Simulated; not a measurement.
# GaSi2: one candidate structure, part 2 of 2

Where does GaSi2 go from the start given, CdBr2 type (P6_3mc, No. 186)?

DFT PBE, scalar-relativistic, plane waves, PAW. Earlier steps stand in the parts before.

## 4. Relaxing cell and atoms


File input.yaml:

```yaml
crystal:
  lattice:
    - [3.6586037946, 0.0, 0.0]
    - [-1.8293018973, 3.1684438285, 0.0]
    - [0.0, 0.0, 9.5858639533]
  atoms:
    - { symbol: Ga, position: [0.3333333333, 0.6666666667, 0.3764482061] }
    - { symbol: Ga, position: [0.6666666667, 0.3333333333, 0.8764482061] }
    - { symbol: Si, position: [0.3333333333, 0.6666666667, 0.0653541444] }
    - { symbol: Si, position: [0.6666666667, 0.3333333333, 0.5653541444] }
    - { symbol: Si, position: [0.0, 0.0, 0.1831976495] }
    - { symbol: Si, position: [0.0, 0.0, 0.6831976495] }
basis:
  ecutwfc: 420
kpoints:
  mp_grid: { grid: [12, 12, 4] }
hamiltonian:
  xc: pbe
scf:
  occupations: { method: gaussian, width: 0.1 }
output:
  forces: true
  stress: true
  eigenvalues: true
relax:
  adjacent_minimum: "off"
  f_tol: 0.01
  max_steps: 80
  cell: { stress_tol: 0.05 }
```

Run with:

```bash
$ dft run input.yaml --threads 1 --pin off --max-ram 2560MiB --backend cpu --events-out ev --progress --plain --runs-dir out
```

The program printed:

```text
Warning: RAYON_NUM_THREADS=1 ignored (pool sized by the plan → 1); use --threads N
Engine: dft, aarch64-unknown-linux-gnu
Pseudopotentials: kind: paw
Pseudopotential: Ga, paw, valence charge 13, recommended cutoff 420 eV (normal), Ga.paw
Pseudopotential: Si, paw, valence charge 4, recommended cutoff 420 eV (normal), Si.paw
Functional definition: PBE
  parameter kappa = 0.804
  parameter beta = 0.06672455060314922
  exchange = pbe_x(kappa = kappa, mu = beta*pi^2/3)
  correlation = pbe_c(beta = beta)
Crystal: 6 atoms, lattice volume = 111.120 Å³
Basis set: ecut = 420 eV, 2169 PW (Γ), exchange–correlation on 50×50×144 points (8 copies of the dense FFT grid, shifted against one another)
Bands: 27, of which v1, the nominal top of the filled ones, is band 21 counted from 1 (20 counted from 0)
Symmetry: 12 space group operations
Space group: P63mc (ITA 186), of the structure as read, at distance tolerance 4.8e-5 Å
k-points: 57 of 576 (time reversal used)
Non-local potential: Ga, projectors of the file, l = 0: 2, l = 1: 2, l = 2: 3, l = 3: 1
Non-local potential: Si, projectors of the file, l = 0: 2, l = 1: 2, l = 2: 2
PAW form: soft (Blöchl's): semilocal exchange-correlation on the pseudo side does not see the compensation charge
PAW one-centre angular grid: Ga, 590 points (default); XC on 64 Gauss nodes
PAW one-centre angular grid: Si, 110 points (default); XC on 64 Gauss nodes
Initial density: superposition of atomic densities (neutral atoms: chi_scale 0, normalization atom), corrected by the library's trained network
Initial wavefunctions: pseudopotential atomic-orbital guess
Functional: x = pbe(κ = 0.804, μ = 0.2195149727645171), c = pbe(β = 0.06672455060314922)
SCF iter   1: F=—  HF=-10107.862693 eV  |F-HF|=—  |Δ(HF+E_count)|=         —  Δρ=1.99e-3  dr2=5.73e-3  ethr=1.77e-3  ⟨swp⟩=6.1  Hψ=7305  notcnv=0  defer=2
preconditioner: auto → Kerker (q_TF=auto, 2.320 Å⁻¹)  [metal: Δε(μ)=0.012 eV  Ē_g=12.004 eV  σ=0.100 eV  W_gap=0.07  n_scr=24 (ndim 8)  ℏωp=22.8 eV  f_vac=0.000  D(μ)=2.88/eV (n_scr^D=24)]
SCF iter   2: F=—  HF=-10107.861895 eV  |F-HF|=—  |Δ(HF+E_count)|=   7.98e-4  Δρ=1.35e-3  dr2=2.09e-3  ethr=1.36e-5  ⟨swp⟩=2.2  Hψ=2967  notcnv=0  defer=3
SCF iter   3: F=—  HF=-10107.862347 eV  |F-HF|=—  |Δ(HF+E_count)|=   4.53e-4  Δρ=7.98e-4  dr2=5.37e-4  ethr=4.98e-6  ⟨swp⟩=2.1  Hψ=2619  notcnv=0  defer=3
SCF iter   4: F=—  HF=-10107.861892 eV  |F-HF|=—  |Δ(HF+E_count)|=   4.55e-4  Δρ=2.83e-4  dr2=5.64e-5  ethr=1.28e-6  ⟨swp⟩=2.1  Hψ=2620  notcnv=0  defer=3
SCF iter   5: F=—  HF=-10107.861878 eV  |F-HF|=—  |Δ(HF+E_count)|=   1.39e-5  Δρ=6.34e-5  dr2=5.92e-6  ethr=1.34e-7  ⟨swp⟩=2.2  Hψ=2541  notcnv=0  defer=3
SCF iter   6: F=—  HF=-10107.861880 eV  |F-HF|=—  |Δ(HF+E_count)|=   1.75e-6  Δρ=1.31e-5  dr2=2.94e-7  ethr=1.41e-8  ⟨swp⟩=2.2  Hψ=2002  notcnv=0  defer=3
SCF iter   7: F=-10107.861880 eV  HF=-10107.861880 eV  |F-HF|=3.14e-8  |Δ(HF+E_count)|=   8.79e-8  Δρ=7.02e-6  dr2=3.87e-8  ethr=2.38e-10  ⟨swp⟩=8.1  Hψ=6950  notcnv=0
SCF 1 converged in 7 iterations: F = -10107.861880 eV  dr2 = 3.87e-8
relax step   1: F+E_penalty+E_count = -10107.86187992 eV  Δ(F+E_penalty+E_count) = +0.000e0 eV  max|allowed force component| = 1.654e-1 eV/Å  Δτ_max = 0.0000 Å  P = -0.018 GPa  Ω = 111.120 Å³  (7 SCF iters, dr2 threshold 1.00e-7 eV, accepted)
Crystal: 6 atoms, lattice volume = 111.146 Å³
Basis set: ecut = 420 eV, 2179 PW (Γ), exchange–correlation on 50×50×144 points (8 copies of the dense FFT grid, shifted against one another)
Initial density: handed on by an earlier stage of this run
Initial wavefunctions: those handed on with the density
iter 1 solved again at ethr=1.14e-5 eV; its pass at ethr=3.10e-3 eV (dr2=4.78e-3 eV) is discarded
SCF iter   1: F=—  HF=-10107.910783 eV  |F-HF|=—  |Δ(HF+E_count)|=         —  Δρ=2.13e-3  dr2=4.81e-3  ethr=1.14e-5  ⟨swp⟩=2.0  Hψ=10231  notcnv=0
preconditioner: auto → Kerker (q_TF=auto, 2.320 Å⁻¹)  [metal: Δε(μ)=0.026 eV  Ē_g=12.012 eV  σ=0.100 eV  W_gap=0.14  n_scr=24 (ndim 8)  ℏωp=22.8 eV  f_vac=0.000  D(μ)=2.40/eV (n_scr^D=10)]
SCF iter   2: F=—  HF=-10107.910393 eV  |F-HF|=—  |Δ(HF+E_count)|=   3.90e-4  Δρ=1.30e-3  dr2=1.87e-3  ethr=1.14e-5  ⟨swp⟩=1.0  Hψ=1539  notcnv=0
SCF iter   3: F=—  HF=-10107.910193 eV  |F-HF|=—  |Δ(HF+E_count)|=   2.00e-4  Δρ=1.62e-4  dr2=4.03e-5  ethr=4.46e-6  ⟨swp⟩=2.3  Hψ=2037  notcnv=0
SCF iter   4: F=—  HF=-10107.910216 eV  |F-HF|=—  |Δ(HF+E_count)|=   2.35e-5  Δρ=1.10e-4  dr2=1.01e-5  ethr=9.60e-8  ⟨swp⟩=2.0  Hψ=2729  notcnv=0
SCF iter   5: F=—  HF=-10107.910206 eV  |F-HF|=—  |Δ(HF+E_count)|=   1.03e-5  Δρ=3.24e-5  dr2=2.35e-6  ethr=2.40e-8  ⟨swp⟩=2.5  Hψ=2600  notcnv=0
SCF iter   6: F=-10107.910206 eV  HF=-10107.910206 eV  |F-HF|=3.61e-8  |Δ(HF+E_count)|=   2.75e-7  Δρ=1.04e-5  dr2=1.87e-7  ethr=1.43e-9  ⟨swp⟩=7.4  Hψ=7571  notcnv=0
SCF 2 converged in 6 iterations: F = -10107.910206 eV  dr2 = 1.87e-7
relax step   2: F+E_penalty+E_count = -10107.91020616 eV  Δ(F+E_penalty+E_count) = -4.833e-2 eV  max|allowed force component| = 4.265e-2 eV/Å  Δτ_max = 0.0197 Å  P = -0.028 GPa  Ω = 111.146 Å³  energy of the carried Pulay correction = -5.070e-6 eV  (6 SCF iters, dr2 threshold 6.00e-7 eV, accepted)
Crystal: 6 atoms, lattice volume = 110.190 Å³
Basis set: ecut = 420 eV, 2191 PW (Γ), exchange–correlation on 50×50×144 points (8 copies of the dense FFT grid, shifted against one another)
iter 1 solved again at ethr=2.42e-5 eV; its pass at ethr=3.10e-3 eV (dr2=1.02e-2 eV) is discarded
SCF iter   1: F=—  HF=-10107.866296 eV  |F-HF|=—  |Δ(HF+E_count)|=         —  Δρ=2.33e-3  dr2=1.05e-2  ethr=2.42e-5  ⟨swp⟩=2.0  Hψ=10623  notcnv=0
preconditioner: auto → Kerker (q_TF=auto, 2.323 Å⁻¹)  [metal: Δε(μ)=0.007 eV  Ē_g=12.019 eV  σ=0.100 eV  W_gap=0.04  n_scr=24 (ndim 8)  ℏωp=22.9 eV  f_vac=0.000  D(μ)=2.38/eV (n_scr^D=10)]
SCF iter   2: F=—  HF=-10107.864734 eV  |F-HF|=—  |Δ(HF+E_count)|=   1.56e-3  Δρ=1.47e-3  dr2=4.53e-3  ethr=2.42e-5  ⟨swp⟩=1.0  Hψ=1539  notcnv=0
SCF iter   3: F=—  HF=-10107.863750 eV  |F-HF|=—  |Δ(HF+E_count)|=   9.85e-4  Δρ=2.72e-4  dr2=8.71e-5  ethr=1.08e-5  ⟨swp⟩=2.6  Hψ=2564  notcnv=0
SCF iter   4: F=—  HF=-10107.863666 eV  |F-HF|=—  |Δ(HF+E_count)|=   8.34e-5  Δρ=1.94e-4  dr2=5.09e-5  ethr=2.07e-7  ⟨swp⟩=2.9  Hψ=3254  notcnv=0
SCF iter   5: F=—  HF=-10107.863667 eV  |F-HF|=—  |Δ(HF+E_count)|=   3.27e-7  Δρ=5.52e-5  dr2=7.94e-6  ethr=1.21e-7  ⟨swp⟩=2.1  Hψ=2747  notcnv=0
SCF iter   6: F=—  HF=-10107.863664 eV  |F-HF|=—  |Δ(HF+E_count)|=   2.11e-6  Δρ=1.78e-5  dr2=6.01e-7  ethr=1.89e-8  ⟨swp⟩=2.0  Hψ=2734  notcnv=0
SCF iter   7: F=-10107.863665 eV  HF=-10107.863665 eV  |F-HF|=4.75e-9  |Δ(HF+E_count)|=   6.32e-8  Δρ=3.39e-6  dr2=1.05e-8  ethr=1.43e-9  ⟨swp⟩=8.6  Hψ=9088  notcnv=0
SCF 3 converged in 7 iterations: F = -10107.863665 eV  dr2 = 1.05e-8
relax step   3: F+E_penalty+E_count = -10107.86366451 eV  Δ(F+E_penalty+E_count) = +4.654e-2 eV  max|allowed force component| = 2.543e-1 eV/Å  Δτ_max = 0.0039 Å  P = +0.429 GPa  Ω = 110.190 Å³  energy of the carried Pulay correction = +1.816e-4 eV  (7 SCF iters, dr2 threshold 6.00e-7 eV, rejected (line search))
Crystal: 6 atoms, lattice volume = 111.005 Å³
iter 1 solved again at ethr=1.50e-5 eV; its pass at ethr=3.10e-3 eV (dr2=6.31e-3 eV) is discarded
SCF iter   1: F=—  HF=-10107.916378 eV  |F-HF|=—  |Δ(HF+E_count)|=         —  Δρ=1.79e-3  dr2=6.59e-3  ethr=1.50e-5  ⟨swp⟩=2.0  Hψ=10047  notcnv=0
preconditioner: auto → Kerker (q_TF=auto, 2.320 Å⁻¹)  [metal: Δε(μ)=0.026 eV  Ē_g=11.994 eV  σ=0.100 eV  W_gap=0.15  n_scr=24 (ndim 8)  ℏωp=22.8 eV  f_vac=0.000  D(μ)=2.32/eV (n_scr^D=4)]
SCF iter   2: F=—  HF=-10107.915419 eV  |F-HF|=—  |Δ(HF+E_count)|=   9.60e-4  Δρ=1.13e-3  dr2=2.89e-3  ethr=1.50e-5  ⟨swp⟩=1.0  Hψ=1539  notcnv=0
SCF iter   3: F=—  HF=-10107.914764 eV  |F-HF|=—  |Δ(HF+E_count)|=   6.54e-4  Δρ=1.89e-4  dr2=4.63e-5  ethr=6.88e-6  ⟨swp⟩=2.0  Hψ=2031  notcnv=0
SCF iter   4: F=—  HF=-10107.914782 eV  |F-HF|=—  |Δ(HF+E_count)|=   1.73e-5  Δρ=5.75e-5  dr2=1.17e-5  ethr=1.10e-7  ⟨swp⟩=2.5  Hψ=2461  notcnv=0
SCF iter   5: F=—  HF=-10107.914780 eV  |F-HF|=—  |Δ(HF+E_count)|=   2.06e-6  Δρ=5.17e-5  dr2=1.90e-6  ethr=2.78e-8  ⟨swp⟩=2.0  Hψ=2736  notcnv=0
SCF iter   6: F=—  HF=-10107.914776 eV  |F-HF|=—  |Δ(HF+E_count)|=   3.46e-6  Δρ=1.49e-5  dr2=2.43e-7  ethr=4.53e-9  ⟨swp⟩=2.2  Hψ=2830  notcnv=0
SCF iter   7: F=—  HF=-10107.914776 eV  |F-HF|=—  |Δ(HF+E_count)|=   1.90e-7  Δρ=3.45e-6  dr2=1.70e-8  ethr=5.78e-10  ⟨swp⟩=2.0  Hψ=2158  notcnv=0
SCF iter   8: F=—  HF=-10107.914776 eV  |F-HF|=—  |Δ(HF+E_count)|=   8.13e-9  Δρ=5.59e-7  dr2=4.31e-10  ethr=4.05e-11  ⟨swp⟩=2.0  Hψ=2165  notcnv=0
SCF iter   9: F=—  HF=-10107.914776 eV  |F-HF|=—  |Δ(HF+E_count)|=  3.07e-10  Δρ=2.06e-7  dr2=6.86e-11  ethr=1.00e-12  ⟨swp⟩=5.5  Hψ=7046  notcnv=0
SCF iter  10: F=-10107.914776 eV  HF=-10107.914776 eV  |F-HF|=5.46e-12  |Δ(HF+E_count)|=  2.00e-11  Δρ=5.43e-8  dr2=4.56e-12  ethr=1.00e-12  ⟨swp⟩=4.2  Hψ=5376  notcnv=0
SCF 4 converged in 10 iterations: F = -10107.914776 eV  dr2 = 4.56e-12
relax step   4: F+E_penalty+E_count = -10107.91477644 eV  Δ(F+E_penalty+E_count) = -4.570e-3 eV  max|allowed force component| = 1.790e-2 eV/Å  Δτ_max = 0.0032 Å  P = -0.034 GPa  Ω = 111.005 Å³  energy of the carried Pulay correction = +2.236e-5 eV  (10 SCF iters, accepted)
Crystal: 6 atoms, lattice volume = 110.861 Å³
iter 1 solved again at ethr=5.44e-8 eV; its pass at ethr=3.10e-3 eV (dr2=2.28e-5 eV) is discarded
SCF iter   1: F=—  HF=-10107.914908 eV  |F-HF|=—  |Δ(HF+E_count)|=         —  Δρ=1.25e-4  dr2=2.21e-5  ethr=5.44e-8  ⟨swp⟩=2.3  Hψ=8644  notcnv=0
preconditioner: auto → Kerker (q_TF=auto, 2.321 Å⁻¹)  [metal: Δε(μ)=0.042 eV  Ē_g=12.008 eV  σ=0.100 eV  W_gap=0.23  n_scr=24 (ndim 8)  ℏωp=22.9 eV  f_vac=0.000  D(μ)=2.30/eV (n_scr^D=4)]
SCF iter   2: F=—  HF=-10107.914920 eV  |F-HF|=—  |Δ(HF+E_count)|=   1.24e-5  Δρ=7.35e-5  dr2=8.05e-6  ethr=5.26e-8  ⟨swp⟩=1.0  Hψ=1541  notcnv=0
SCF iter   3: F=—  HF=-10107.914916 eV  |F-HF|=—  |Δ(HF+E_count)|=   4.32e-6  Δρ=1.59e-5  dr2=1.99e-7  ethr=1.92e-8  ⟨swp⟩=2.9  Hψ=2711  notcnv=0
SCF iter   4: F=—  HF=-10107.914916 eV  |F-HF|=—  |Δ(HF+E_count)|=   2.98e-7  Δρ=8.03e-6  dr2=7.26e-8  ethr=4.77e-11  ⟨swp⟩=8.1  Hψ=8959  notcnv=0
SCF iter   5: F=-10107.914916 eV  HF=-10107.914916 eV  |F-HF|=3.52e-9  |Δ(HF+E_count)|=   4.05e-9  Δρ=1.73e-6  dr2=7.26e-9  ethr=4.77e-11  ⟨swp⟩=3.4  Hψ=6519  notcnv=0
SCF 5 converged in 5 iterations: F = -10107.914916 eV  dr2 = 7.26e-9
relax step   5: F+E_penalty+E_count = -10107.91491552 eV  Δ(F+E_penalty+E_count) = -1.391e-4 eV  max|allowed force component| = 1.033e-2 eV/Å  Δτ_max = 0.0022 Å  P = +0.014 GPa  Ω = 110.861 Å³  energy of the carried Pulay correction = +5.036e-5 eV  (5 SCF iters, dr2 threshold 2.00e-8 eV, accepted)
Crystal: 6 atoms, lattice volume = 110.857 Å³
iter 1 solved again at ethr=2.58e-8 eV; its pass at ethr=3.10e-3 eV (dr2=1.08e-5 eV) is discarded
SCF iter   1: F=—  HF=-10107.914929 eV  |F-HF|=—  |Δ(HF+E_count)|=         —  Δρ=8.52e-5  dr2=1.20e-5  ethr=2.58e-8  ⟨swp⟩=3.1  Hψ=8746  notcnv=0
preconditioner: auto → Kerker (q_TF=auto, 2.321 Å⁻¹)  [metal: Δε(μ)=0.043 eV  Ē_g=12.009 eV  σ=0.100 eV  W_gap=0.23  n_scr=24 (ndim 8)  ℏωp=22.9 eV  f_vac=0.000  D(μ)=2.30/eV (n_scr^D=4)]
SCF iter   2: F=—  HF=-10107.914941 eV  |F-HF|=—  |Δ(HF+E_count)|=   1.27e-5  Δρ=5.01e-5  dr2=4.37e-6  ethr=2.58e-8  ⟨swp⟩=1.1  Hψ=1547  notcnv=0
SCF iter   3: F=—  HF=-10107.914936 eV  |F-HF|=—  |Δ(HF+E_count)|=   4.96e-6  Δρ=5.06e-6  dr2=2.58e-8  ethr=1.04e-8  ⟨swp⟩=2.0  Hψ=2020  notcnv=0
SCF iter   4: F=—  HF=-10107.914936 eV  |F-HF|=—  |Δ(HF+E_count)|=   1.26e-8  Δρ=3.47e-6  dr2=1.11e-8  ethr=1.59e-11  ⟨swp⟩=6.9  Hψ=8148  notcnv=0
SCF iter   5: F=-10107.914936 eV  HF=-10107.914936 eV  |F-HF|=6.04e-10  |Δ(HF+E_count)|=   9.94e-9  Δρ=1.06e-6  dr2=2.22e-9  ethr=1.59e-11  ⟨swp⟩=5.0  Hψ=6536  notcnv=0
SCF 6 converged in 5 iterations: F = -10107.914936 eV  dr2 = 2.22e-9
relax step   6: F+E_penalty+E_count = -10107.91493645 eV  Δ(F+E_penalty+E_count) = -2.093e-5 eV  max|allowed force component| = 1.486e-3 eV/Å  Δτ_max = 0.0016 Å  P = -0.018 GPa  Ω = 110.857 Å³  energy of the carried Pulay correction = +5.123e-5 eV  (5 SCF iters, dr2 threshold 6.67e-9 eV, accepted)
Basis set: ecut = 420 eV, 2179 PW (Γ), exchange–correlation on 50×50×128 points (8 copies of the dense FFT grid, shifted against one another)
Initial wavefunctions: pseudopotential atomic-orbital guess (no wavefunctions were taken with the density)
iter 1 solved again at ethr=5.58e-7 eV; its pass at ethr=3.10e-3 eV (dr2=2.35e-4 eV) is discarded
SCF iter   1: F=—  HF=-10107.914147 eV  |F-HF|=—  |Δ(HF+E_count)|=         —  Δρ=2.85e-4  dr2=1.99e-6  ethr=5.58e-7  ⟨swp⟩=2.6  Hψ=10577  notcnv=0
preconditioner: auto → Kerker (q_TF=auto, 2.321 Å⁻¹)  [metal: Δε(μ)=0.043 eV  Ē_g=12.008 eV  σ=0.100 eV  W_gap=0.23  n_scr=24 (ndim 8)  ℏωp=22.9 eV  f_vac=0.000  D(μ)=2.30/eV (n_scr^D=4)]
SCF iter   2: F=—  HF=-10107.914763 eV  |F-HF|=—  |Δ(HF+E_count)|=   6.16e-4  Δρ=1.45e-4  dr2=5.14e-7  ethr=4.74e-9  ⟨swp⟩=2.7  Hψ=2597  notcnv=0
SCF iter   3: F=—  HF=-10107.914968 eV  |F-HF|=—  |Δ(HF+E_count)|=   2.05e-4  Δρ=1.91e-6  dr2=1.26e-9  ethr=1.22e-9  ⟨swp⟩=1.3  Hψ=1683  notcnv=0
SCF iter   4: F=—  HF=-10107.914968 eV  |F-HF|=—  |Δ(HF+E_count)|=   2.38e-8  Δρ=5.35e-7  dr2=3.38e-10  ethr=1.00e-12  ⟨swp⟩=6.2  Hψ=7418  notcnv=0
SCF iter   5: F=—  HF=-10107.914968 eV  |F-HF|=—  |Δ(HF+E_count)|=  2.06e-10  Δρ=3.34e-7  dr2=9.77e-11  ethr=1.00e-12  ⟨swp⟩=2.1  Hψ=2596  notcnv=0
SCF iter   6: F=-10107.914968 eV  HF=-10107.914968 eV  |F-HF|=2.18e-11  |Δ(HF+E_count)|=  3.46e-11  Δρ=1.63e-7  dr2=2.58e-11  ethr=1.00e-12  ⟨swp⟩=4.0  Hψ=5039  notcnv=0
SCF 7 converged in 6 iterations: F = -10107.914968 eV  dr2 = 2.58e-11
relax step   7: F+E_penalty+E_count = -10107.91496760 eV  Δ(F+E_penalty+E_count) = -3.114e-5 eV  max|allowed force component| = 1.480e-3 eV/Å  Δτ_max = 0.0000 Å  P = -0.016 GPa  Ω = 110.857 Å³  stress off target by 1.86e-2 GPa  SCF on the basis re-selected at this cell (its energy is not comparable with the rows above)  (6 SCF iters)
basis re-selected at this cell: Δ(F+E_penalty+E_count) = -3.114e-5 eV, ΔP = +0.002 GPa vs the last step (what re-selecting the basis moved, of the pressure what is left beyond the Pulay correction that the steps carried, after the strain that the cell walked since its last selection, with what the two solves' SCF thresholds leave and, on support functions, any second-order correction that the steps lacked; it is no measure of the basis error at this ecutwfc). The dense FFT grid was sized anew with the basis: this SCF ran on 25×25×64 points, the steps before it on 25×25×72, so part of this shift can come from that change (see relax.cell in the input reference). This SCF's stress stands 1.86e-2 GPa from its target on what of the cell is left free (relax.cell.stress_tol is 5.00e-2 GPa) and its largest allowed force component is 1.48e-3 eV/Å (relax.f_tol is 1.00e-2 eV/Å): within both
SCF converged after 6 iterations
Free energy (F): -10107.914968 eV
Harris-Foulkes:  -10107.914968 eV  (|F-HF|=2.18e-11)
Internal energy: -10107.903472 eV  (E = F + TS)
E sigma→0 (E₀):  -10107.909220 eV
Entropy (-TS):   -0.011496 eV (-1.916 meV/atom)
Fermi energy:    8.074918 eV
--- Per-component energies (eV) ---
  E_band       = -62.592728
  E_kinetic    = 388.744509
  E_local      = -4388.980164  (includes V_loc(G=0)·N_el)
  E_nonlocal   = 948.195938
  E_hartree    = 2056.818265
  E_xc         = -359.323093
  E_vxc        = -302.986202  (∫ρ·V_xc dr)
  E_paw        = -6021.679777  (= ΣΔE_a)
  E_vpaw       = -821.203026  (= ΣTr[D̂ρ^β])
  E_aug_tail   = -0.000178  (compensation charges beyond the density's cutoff)
  E_ewald      = -2731.678971
  E_smearing   = -0.011496  (= −TS)
  E_closure    = -0.000000  (closes the sum)
  Σ components = -10107.914968   (vs F -10107.914968, Δ=0.00e0)
--- Forces (eV/Å), atoms counted from 1 ---
  atom   1  Ga    -0.00000000     0.00000000     0.00049278
  atom   2  Ga     0.00000000    -0.00000000     0.00049278
  atom   3  Si     0.00000000    -0.00000000     0.00098765
  atom   4  Si    -0.00000000     0.00000000     0.00098765
  atom   5  Si     0.00000000     0.00000000    -0.00148017
  atom   6  Si    -0.00000000    -0.00000000    -0.00148017
  max |Σ_I F_I| component: 5.11e-7 eV/Å
--- Stress (GPa, compression-positive) ---
       -0.018604      -0.000000       0.000000
       -0.000000      -0.018604       0.000000
        0.000000       0.000000      -0.012179
  P = ⅓ Tr σ = -0.0165 GPa (-0.165 kbar)
--- Band table (eV; the first three rows and the last of 57) ---
  k-point 0: bands = ["-6.6696", "-6.6528", "-6.6481", "-6.6481", "-6.6468", "-6.6468", "-6.6183", "-6.6183", "-6.6178", "-6.6178", "-4.0917", "-3.2746", "-1.0385", "2.9690", "3.0680", "7.7692", "7.7692", "7.8057", "7.8057", "9.5542", "10.1166", "10.3436", "10.7371", "10.7371", "10.8032", "10.8032", "12.0083"]
  k-point 1: bands = ["-6.6670", "-6.6551", "-6.6479", "-6.6479", "-6.6470", "-6.6470", "-6.6182", "-6.6182", "-6.6179", "-6.6179", "-4.0092", "-3.4568", "-0.6495", "1.5368", "4.6853", "7.7767", "7.7767", "7.8026", "7.8026", "8.3003", "10.3695", "10.4106", "10.7080", "10.7080", "10.7517", "10.7517", "12.4503"]
  k-point 2: bands = ["-6.6609", "-6.6609", "-6.6475", "-6.6475", "-6.6475", "-6.6475", "-6.6180", "-6.6180", "-6.6180", "-6.6180", "-3.7752", "-3.7752", "0.2860", "0.2860", "6.4847", "6.4847", "7.7919", "7.7919", "7.7919", "7.7919", "10.4237", "10.4237", "10.6922", "10.6922", "10.6922", "10.6922", "12.9006"]
  k-point 56: bands = ["-6.6711", "-6.6711", "-6.6703", "-6.6703", "-6.6324", "-6.6324", "-6.6090", "-6.6090", "-6.6086", "-6.6086", "-0.1160", "-0.1160", "0.3490", "0.3490", "2.2034", "2.2034", "4.7027", "4.7027", "5.3830", "5.3830", "5.5995", "5.5995", "11.3237", "11.3237", "11.6061", "11.6061", "11.6458"]
--- Relaxed structure (6 steps of the walk, 5 accepted, 1 SCFs on fresh bases) ---
  F+E_penalty+E_count = -10107.91496760 eV   max|allowed force component| = 1.480e-3 eV/Å   (the final SCF, on the basis selected at the relaxed cell)
  cell:  # Å, volume = 110.8569 Å³
    - [3.715838573674861, 0.0, 9.770880965796944e-35]
    - [-1.8579192868374306, 3.2180106011645644, -5.5656427285302384e-34]
    - [-7.6801704338971606e-34, 1.0240227245196214e-33, 9.270826528910018]
  atoms:
    - { symbol: Ga, position: [0.3333333333333333, 0.6666666666666666, 0.37384185704234074] }
    - { symbol: Ga, position: [0.6666666666666665, 0.3333333333333333, 0.873841857042341] }
    - { symbol: Si, position: [0.3333333333333333, 0.6666666666666666, 0.06705391241553843] }
    - { symbol: Si, position: [0.6666666666666665, 0.3333333333333333, 0.5670539124155386] }
    - { symbol: Si, position: [-1.3383119255052933e-32, -1.0377303741107232e-32, 0.18410423054212088] }
    - { symbol: Si, position: [1.271295482979724e-32, 1.0370549882505795e-32, 0.6841042305421209] }
```

Run time: 2.4 min. Hardware: 1 thread of Arm Neoverse V1, shared host; peak memory 0.42 GiB.

Relaxation path:

| step | energy from step 1 (eV/cell) | largest force component (eV/Å) | pressure (GPa) | volume (Å³) |
| --- | --- | --- | --- | --- |
| 1 | 0.0000 | 0.1654 | -0.02 | 111.12 |
| 2 | -0.0483 | 0.0427 | -0.03 | 111.15 |
| 3 | -0.0018 | 0.2543 | 0.43 | 110.19 |
| 4 | -0.0529 | 0.0179 | -0.03 | 111.01 |
| 5 | -0.0530 | 0.0103 | 0.01 | 110.86 |
| 6 | -0.0531 | 0.0015 | -0.02 | 110.86 |
| 7 | -0.0531 | 0.0015 | -0.02 | 110.86 |

Step 1 is the start. Step 7 repeats the geometry before it on a plane-wave basis chosen anew for that cell, so its energy need not be comparable with the rows above. Step 3 was tried and not accepted.

|  | before | after | change |
| --- | --- | --- | --- |
| a (Å) | 3.659 | 3.716 | +1.6 % |
| b (Å) | 3.659 | 3.716 | +1.6 % |
| c (Å) | 9.586 | 9.271 | -3.3 % |
| volume (Å³/atom) | 18.52 | 18.48 | -0.2 % |
| shortest distance (Å) | 2.395 | 2.404 | +0.4 % |
| space group (0.01 Å) | P6_3mc | P6_3mc | same |

The run keeps the 12 symmetry operations of the start, so it could not have lowered the symmetry.

## 5. Results

This closing draws on all 2 parts. Changes of volume or cell count from the first structure of part 1.

Formation energies count from the elements, computed with the same settings in runs not shown here.

```
                          quantity                                                                       value
                              cell  a = 3.716 Å, b = 3.716 Å, c = 9.271 Å, α = 90.00°, β = 90.00°, γ = 120.00°
                       space group                                                            P6_3mc (No. 186)
                            volume                                                               18.48 Å³/atom
                   gap on the mesh                                                                none (metal)
formation energy from the elements                                                              +0.228 eV/atom
```

The space group stayed P6_3mc, and from the first guess the volume went from 16.75 to 18.48 Å³/atom. The formation energy of +0.23 eV/atom is positive, so the elements lie lower than this structure; another structure of the compound can lie lower.
